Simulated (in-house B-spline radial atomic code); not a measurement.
# Ds⁴⁺: ionisation energy by several methods

An exercise on one series of results from a longer session: the logs are not shown, and one member is left open.

Method: non-relativistic, several functionals, spin-polarised; spherical all-electron atom at the radial basis limit. Code: in-house B-spline radial atomic code version 1.

## The atom as given

```
element       : darmstadtium (Z = 110)
charge        : +4
electrons     : 106
configuration : [Rn] 5f14 6d5 7s1
nucleus       : point
```

The outer shells:

[Rn] 5f14 6d5 7s1
```
[Rn] core
5f [↑↓][↑↓][↑↓][↑↓][↑↓][↑↓][↑↓]
6d [↑ ][↑ ][↑ ][↑ ][↑ ]
7s [↑ ]
```

Where spins are not typed, each open shell is filled with up spins first.

The configuration is taken from the isoelectronic series, and need not be the lowest at this charge.

The first run:

Input settings:

```ini
Z = 110
electrons = 106.0
configuration = [Rn] 5f14 6d5 7s1
hamiltonian = nr
method = r2scan0
spin_polarised = True
```

Among the steps run: r2SCAN0; PW91; LDA (PW92); AM05; PBE; LC-ωPBE.

One table of the session follows, with a row left open; its other results are not shown here.

```
    method  ΔSCF (eV)
LDA (PW92)     42.966
      PW91     42.728
      AM05     42.602
       PBE     42.634
   r2SCAN0          ?
   LC-ωPBE     41.968
```

**Question.** Estimate the row for r2SCAN0.

The run gave: ΔSCF (eV): 42.019. In the column «ΔSCF (eV)» it lies between LC-ωPBE (41.968) and AM05 (42.602).

Limits of these values: Meta-GGA runs start from a PBE run whose iterations are not counted. Relativistic terms that a run leaves out are large in so heavy an atom.

Time and hardware: 6 timed runs behind this took 0.28 to 3.8 s of wall time each (median 0.32 s), on one thread (processor not recorded).
